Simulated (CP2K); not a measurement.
**CH4BF2GaO (SMILES FCO[BH][GaH][F]): GFN1-xTB**

Aim: the energy change on altering one bond length of CH4BF2GaO at GFN1-xTB, from 2 runs. 

Program for the calculation: CP2K 2026.2.

2 further runs of the same task are left out: 2 set aside as unsound or not needed.

## 1. Starting point

CH4BF2GaO has 10 atoms, charge 0, and is taken as a singlet. SMILES: `FCO[BH][GaH][F]`. The shape comes from GFN2-xTB, which is rough for such elements, and wasn't checked as a minimum. This is one conformer, not always the lowest.

Bond lengths: F1–C2 1.397 Å, C2–O3 1.365 Å, O3–B4 1.331 Å, B4–Ga5 2.118 Å, Ga5–F6 1.792 Å, C2–H7 1.098 Å, C2–H8 1.098 Å, B4–H9 1.172 Å, Ga5–H10 1.579 Å. Some angles: F1–C2–O3 111.5°, C2–O3–B4 126.5°, O3–B4–Ga5 114.1°, B4–Ga5–F6 105.5°, F1–C2–H7 105.8°, F1–C2–H8 106.1°, O3–C2–H7 111.3°, O3–C2–H8 110.0°, O3–B4–H9 113.3°, Ga5–B4–H9 132.4°.

## 2. The energy at GFN1-xTB

Contents of calc.inp:

```
&force_eval
 method QS
 &dft
  charge 0
  multiplicity 1
  # Quickstep
  &qs
   method XTB
   eps_default 1.0E-10
   &xtb
    gfn_type TBLITE
    &tblite
     method GFN1
    &end tblite
    check_atomic_charges F
   &end xtb
  &end qs
  # isolated system
  &poisson
   periodic NONE
   poisson_solver ANALYTIC
  &end poisson
  # SCF settings
  &scf
   scf_guess ATOMIC
   eps_scf 1.0E-07
   max_scf 150
   added_mos 2
   &diagonalization
    algorithm STANDARD
   &end diagonalization
   &mixing
    method DIRECT_P_MIXING
    alpha 0.4
   &end mixing
   &smear ON
    method FERMI_DIRAC
    electronic_temperature [K] 300
   &end smear
  &end scf
  &print
   &moments
    periodic F
    reference COM
    max_moment 1
   &end moments
   &mo ON
    energies T
    occupation_numbers T
    ndigits 6
    &each
     qs_scf 0
    &end each
    add_last NUMERIC
   &end mo
   &hirshfeld OFF
   &end hirshfeld
  &end print
 &end dft
 # atoms, cell and kinds
 &subsys
  # vacuum box
  &cell
   abc [angstrom] 13.3 13.9 14
   periodic NONE
  &end cell
  &coord
   F     -1.376120     0.036250     0.376330
   C     -0.492510    -0.770330     1.098400
   O      0.530000    -1.220520     0.314060
   B      1.012740    -0.626690    -0.775090
   Ga     0.103580     1.233250    -1.221780
   F      0.440340     2.281450     0.191740
   H     -0.119880    -0.144350     1.919900
   H     -1.085360    -1.618810     1.465650
   H      1.914490    -1.200870    -1.256010
   H     -0.927280     2.030610    -2.113200
  &end coord
  &topology
   &center_coordinates
   &end center_coordinates
  &end topology
 &end subsys
&end force_eval

&global
 project_name calc
 run_type ENERGY
 print_level MEDIUM
&end global
```

Started as:

```
$ OMP_NUM_THREADS=1 cp2k.psmp calc.inp > calc.out
```

The program printed:

```text
CP2K| version string:                                       CP2K version 2026.2
 CP2K| Input file name                                                  calc.inp

 GLOBAL| Basis set file name                                           BASIS_SET
 GLOBAL| Potential file name                                           POTENTIAL
 GLOBAL| Coordinate file name                                      __STD_INPUT__
 GLOBAL| Method name                                                        CP2K
 GLOBAL| Project name                                                       calc
 GLOBAL| Run type                                                         ENERGY
 GLOBAL| FFT library                                                       FFTW3
 GLOBAL| Diagonalization library                                       ScaLAPACK
 GLOBAL| Global print level                                               MEDIUM
 GLOBAL| Total number of message passing processes                             1
 GLOBAL| Number of threads for this process                                    1
 GLOBAL| CPU model name                                                  UNKNOWN

 CELL| Volume [angstrom^3]:                                          2588.180000
 CELL| Vector a [angstrom]:      13.300     0.000     0.000   |a| =    13.300000
 CELL| Vector b [angstrom]:       0.000    13.900     0.000   |b| =    13.900000
 CELL| Vector c [angstrom]:       0.000     0.000    14.000   |c| =    14.000000
 CELL| Angle (b,c), alpha [degree]:                                    90.000000
 CELL| Angle (a,c), beta  [degree]:                                    90.000000
 CELL| Angle (a,b), gamma [degree]:                                    90.000000
 CELL| Numerically orthorhombic:                                             YES
 CELL| Periodicity                                                          NONE

 GENERATE|  Preliminary Number of Bonds generated:                             0
 GENERATE|  Achieved consistency in connectivity generation.

                  #####   #####        #     #   #     #       #
                 #     # #     #      #    ##### #     #   # #####  ####
                 #     # #           #       #   ###   #       #   #    #
                 #     #  #####     #        #   #  #  #   #   #   ######
                 #   # #       #   #         #   #   # #   #   #   #
                 #    #  #     #  #          #   #  #  # # #   #    #   #
                  #### #  #####  #           #   ###   ##  #   #     ###

                                   GFN1-xTB
                                 Version 0.0

 xTB| Parameter file                                             xTB1_parameters
 xTB| Basis expansion STO-NG                                                   6
 xTB| Basis expansion STO-NG for Hydrogen                                      4
 xTB| Repulsive pair potential accuracy                               0.1000E-09
 xTB| Repulsive enhancement factor                                      0.000000
 xTB| Halogen interaction potential                                            T
 xTB| Halogen interaction potential cutoff radius                         20.000
 xTB| Nonbonded interactions                                                   F
 xTB| vdW potential type:                                              DFTD3(BJ)
 xTB| D3 Dispersion: Parameter                                         dftd3.dat
 xTB| Huckel constants ks kp kd                        1.850     2.250     2.000
 xTB| Huckel constants ksp k2sh                                  2.080     2.850
 xTB| Mataga-Nishimoto exponent                                            2.000
 xTB| Repulsion potential exponent                                         1.500
 xTB| Coordination number scaling kcn(s) kcn(p) kc     0.006    -0.003    -0.005
 xTB| Electronegativity scaling                                           -0.007
 xTB| Halogen potential scaling kxr kx2                          1.300     0.440
 xTB| SCC mixer:                                                       AUTO
 xTB| tblite accuracy:                                                 1.000E+00
 xTB| tblite SCC mixer damping:                                            0.400
 xTB| tblite SCC mixer iterations:                                           250
 xTB| tblite SCC mixer memory:                                               250
 xTB| tblite SCC mixer solver:                                         GVD
 xTB| tblite SCC mixer omega0:                                         1.000E-02
 xTB| tblite SCC mixer min weight:                                     1.000E+00
 xTB| tblite SCC mixer max weight:                                     1.000E+05
 xTB| tblite SCC mixer weight factor:                                  1.000E-02

 ATOMIC KIND INFORMATION

  1. Atomic kind: F                                     Number of atoms:       2

     Orbital Basis Set                                                 F _STO-6G

       Number of orbital shell sets:                                           2
       Number of orbital shells:                                               2
       Number of primitive Cartesian functions:                               12
       Number of Cartesian basis functions:                                    4
       Number of spherical basis functions:                                    4
       Norm type:                                                              3

     AE Potential information for                                       Fluorine
       Gaussian exponent of the core charge distribution:               3.858025
       Electronic configuration (s p d ...):                       2   5   0   0

[... 123 lines left out ...]
 PW_GRID| Information for grid number                                          1
 PW_GRID| Cutoff [a.u.]                                                      1.0
 PW_GRID| spherical cutoff:                                                   NO
 PW_GRID|   Bounds   1             -6       5                Points:          12
 PW_GRID|   Bounds   2             -6       5                Points:          12
 PW_GRID|   Bounds   3             -6       5                Points:          12
 PW_GRID| Volume element (a.u.^3)   10.11         Volume (a.u.^3)     17465.9046
 PW_GRID| Grid span                                                    FULLSPACE

 POISSON| Solver                                                        ANALYTIC
 POISSON| Periodicity                                                       NONE

 Extrapolation method: initial_guess

 Number of electrons:                                                         34
 Number of occupied orbitals:                                                 17
 Number of molecular orbitals:                                                37

 Number of orbital functions:                                                 37
 Number of independent orbital functions:                                     37

 SCF WAVEFUNCTION OPTIMIZATION

  Step     Update method      Time    Convergence         Total energy    Change
  ------------------------------------------------------------------------------
     1 TBLite/Diag 0.40E+00    0.0     0.65920297       -21.3446761281 -2.13E+01
     2 TBLite/Diag 0.40E+00    0.0     0.57878120       -22.0212267348 -6.77E-01
     3 TBLite/Diag 0.40E+00    0.0     0.06808761       -22.0533019863 -3.21E-02
     4 TBLite/Diag 0.40E+00    0.0     0.01988745       -22.0555692965 -2.27E-03
     5 TBLite/Diag 0.40E+00    0.0     0.00377186       -22.0555841838 -1.49E-05
     6 TBLite/Diag 0.40E+00    0.0     0.00161731       -22.0555861843 -2.00E-06
     7 TBLite/Diag 0.40E+00    0.0     0.00027351       -22.0555867219 -5.38E-07
     8 TBLite/Diag 0.40E+00    0.0     0.00030404       -22.0555870818 -3.60E-07
     9 TBLite/Diag 0.40E+00    0.0     0.00006200       -22.0555870948 -1.30E-08
    10 TBLite/Diag 0.40E+00    0.0     0.00001468       -22.0555870959 -1.15E-09
    11 TBLite/Diag 0.40E+00    0.0     0.00000132       -22.0555870959 -1.99E-12
    12 TBLite/Diag 0.40E+00    0.0     0.00000067       -22.0555870959 -5.44E-13
    13 TBLite/Diag 0.40E+00    0.0     0.00000018       -22.0555870959 -1.21E-13
    14 TBLite/Diag 0.40E+00    0.0     0.00000002       -22.0555870959  1.07E-14

  *** SCF run converged in    14 steps ***

  Core Hamiltonian energy:                                    -22.24370859407948
  Repulsive potential energy:                                   0.10103412559561
  Electrostatic energy:                                         0.08987680572402
  Self-consistent dispersion energy:                            0.00000000000000
  Non-self consistent dispersion energy:                       -0.00278943317129
  Correction for halogen bonding:                               0.00000000000000
  Electronic entropic energy:                                  -0.00000000000000
  Fermi energy:                                                -0.29040154411109

  Total energy:                                               -22.05558709593115
  Total energy (extrapolated to T->0):                        -22.05558709593115

 MULLIKEN POPULATION ANALYSIS

  # Atom   Element   Kind        Atomic population                    Net charge
       1     F          1                 7.240884                     -0.240884
       6     F          1                 7.422463                     -0.422463
       2     C          2                 3.585859                      0.414141
[... 6 lines of this table left out ...]
      10     H          6                 1.106730                     -0.106730
 # Total charge                          34.000000                     -0.000000

 TB_DIPOLE| Dipole type                                             non-periodic
 TB_DIPOLE| Ref. Point [Bohr]      12.09234098      13.68122705      12.60073810
 TB_DIPOLE| Moment [a.u.]          -0.01493305      -1.33801401      -0.15060305
 TB_DIPOLE| Moment [Debye]         -0.03795601      -3.40089207      -0.38279472
 TB_DIPOLE| Derivative [a.u.]       0.00000000       0.00000000       0.00000000

 MO| EIGENVALUES AND OCCUPATION NUMBERS
 MO|
 MO|  Index      Eigenvalue [a.u.]        Eigenvalue [eV]             Occupation
 MO|      1              -0.883934             -24.053069               2.000000
 MO|      2              -0.836858             -22.772061               2.000000
 MO|      3              -0.745401             -20.283383               2.000000
[... 33 lines of this table left out ...]
 MO|     37               1.010178              27.488333               0.000000
 MO| Sum:                                                              34.000000
 MO| E(Fermi):           -0.290402 a.u.         -7.902228 eV
 MO| Band gap:            0.140201 a.u.          3.815071 eV

 ENERGY| Total FORCE_EVAL ( QS ) energy [hartree]            -22.055587095931148

 MEMORY| Estimated peak process memory [MiB]                                 143

 -------------------------------------------------------------------------------
 ----                             MULTIGRID INFO                            ----
 -------------------------------------------------------------------------------
 total grid count     :          5700              cutoff [a.u.]            1.00

 -------------------------------------------------------------------------------
 -                                                                             -
 -                                T I M I N G                                  -
 -                                                                             -
 -------------------------------------------------------------------------------
 SUBROUTINE                       CALLS  ASD         SELF TIME        TOTAL TIME
                                MAXIMUM       AVERAGE  MAXIMUM  AVERAGE  MAXIMUM
 CP2K                                 1  1.0    0.004    0.004    0.051    0.051
 qs_energies                          1  2.0    0.000    0.000    0.037    0.037
 scf_env_do_scf                       1  3.0    0.000    0.000    0.033    0.033
 scf_env_do_scf_inner_loop           14  4.0    0.002    0.002    0.032    0.032
 qs_scf_new_mos                      14  5.0    0.000    0.000    0.026    0.026
 calculate_dm_sparse                 15  6.0    0.000    0.000    0.014    0.014
 cp_dbcsr_plus_fm_fm_t               15  7.0    0.000    0.000    0.014    0.014
 dbcsr_multiply_generic              15  8.0    0.001    0.001    0.010    0.010
 qs_init_subsys                       1  2.0    0.002    0.002    0.009    0.009
 eigensolver                         15  6.0    0.001    0.001    0.006    0.006
 copy_dbcsr_to_fm                    29  6.4    0.000    0.000    0.005    0.005
 make_m2s                            30  9.0    0.000    0.000    0.005    0.005
 dbcsr_complete_redistribute         59  8.2    0.003    0.003    0.005    0.005
 qs_diis_b_step                      13  6.0    0.000    0.000    0.004    0.004
 cp_fm_syevd                         15  7.0    0.004    0.004    0.004    0.004
 -------------------------------------------------------------------------------

 -------------------------------------------------------------------------------
```

Run time: 0.46 s. Hardware: 1 thread of Arm Neoverse N1, shared host; peak memory 0.14 GiB.

(Continued in part 2 of 2.)
